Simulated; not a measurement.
Debugging a rigid scan of one bond length of ClF2In, SMILES [F][In]([F])[Cl] (unnamed code through its Python package).

`scan.py`:
```python
import dft as az
from ase import Atoms
import matplotlib.pyplot as plt
import numpy as np

BASIS = "def2-SVP"
FUNCTIONAL = "pbe0"
VDW = "d4"
CHARGE = -1

atoms = Atoms(["F", "In", "F", "Cl"], positions=[
    (0.6669, 0.6172, 1.6822),
    (-0.1639, -0.2605, 0.0337),
    (0.9864, -1.6883, -0.3885),
    (-1.4339, 1.2713, -1.3477),
])
geometry = az.Crystal.molecule_from_ase(atoms)

symbols = [site.symbol for site in geometry.cartesian_sites]
start = np.array([site.position_ang for site in geometry.cartesian_sites])
axis = (start[3] - start[1]) / np.linalg.norm(start[3] - start[1])
moving = [3]
lengths, energies = [2.06, 2.23, 2.42, 2.66, 3.03, 3.63, 4.36, 5.33], []
for length in lengths:
    xyz = start.copy()
    xyz[moving] += (length - np.linalg.norm(start[3] - start[1])) * axis
    point = az.Crystal.molecule()
    for symbol, place in zip(symbols, xyz):
        point = point.atom(symbol, place.tolist())
    base = (
        point.calculation()
        .basis(gaussian=BASIS)
        .functional(FUNCTIONAL, dispersion=VDW)
        .charge(CHARGE)
        .spin("collinear")
    )
    data = base.run(threads=1, backend="cpu").report
    energies.append(data["free_energy_ev"])
    print(f"r = {length:6.3f} A  E = {energies[-1]:.5f} eV  <S^2> = {abs(data['mean_field']['state']['spin_squared']):.3f}")

print("energy above the lowest point (eV):", [round(e - min(energies), 3) for e in energies])
plt.figure(figsize=(4.5, 3))
plt.plot(lengths, np.array(energies) - min(energies), "o-")
plt.xlabel("bond length (A)")
plt.ylabel("E - E(min) (eV)")
plt.tight_layout()
plt.savefig("scan.png", dpi=100)
```

```console
$ python scan.py
r =  2.060 A  E = -23115.17006 eV  <S^2> = 0.752
r =  2.230 A  E = -23116.18901 eV  <S^2> = 0.752
r =  2.420 A  E = -23116.60893 eV  <S^2> = 0.752
r =  2.660 A  E = -23116.63183 eV  <S^2> = 0.753
r =  3.030 A  E = -23116.29420 eV  <S^2> = 0.754
r =  3.630 A  E = -23115.69807 eV  <S^2> = 0.756
r =  4.360 A  E = -23115.24301 eV  <S^2> = 0.755
r =  5.330 A  E = -23114.99194 eV  <S^2> = 0.753
energy above the lowest point (eV): [1.462, 0.443, 0.023, 0.0, 0.338, 0.934, 1.389, 1.64]
```

The script ran to its end, but the result can't be trusted. Why?

The fault: the net charge is wrong for this system. The change:

```diff
--- before
+++ after
@@ -8,3 +8,2 @@
 VDW = "d4"
-CHARGE = -1
 
@@ -33,3 +32,2 @@
         .functional(FUNCTIONAL, dispersion=VDW)
-        .charge(CHARGE)
         .spin("collinear")
```

The mended script runs so:

```console
$ python scan.py
r =  2.060 A  E = -23114.04404 eV  <S^2> = 0.000
r =  2.230 A  E = -23114.65570 eV  <S^2> = 0.000
r =  2.420 A  E = -23114.61403 eV  <S^2> = 0.000
r =  2.660 A  E = -23114.08072 eV  <S^2> = 0.000
r =  3.030 A  E = -23113.01159 eV  <S^2> = 0.000
r =  3.630 A  E = -23111.82364 eV  <S^2> = 0.597
r =  4.360 A  E = -23111.40119 eV  <S^2> = 0.920
r =  5.330 A  E = -23111.32122 eV  <S^2> = 1.006
energy above the lowest point (eV): [0.612, 0.0, 0.042, 0.575, 1.644, 2.832, 3.255, 3.334]
```

What to keep in mind:
- Total energies depend on the basis set; only differences at equal settings carry meaning.
- The rest of the molecule is held rigid at a force-field or estimated start geometry, and the basis set is modest; single-reference methods fail as a bond breaks.
- def2 sets replace the cores of elements past krypton by effective core potentials.
- The expectation value of S² is noticeably off S(S+1) in at least one run, so that state is spin-contaminated.
- The whole script took 96 s on 1 thread of Arm Neoverse V1, on a shared host, peak memory 0.34 GiB.
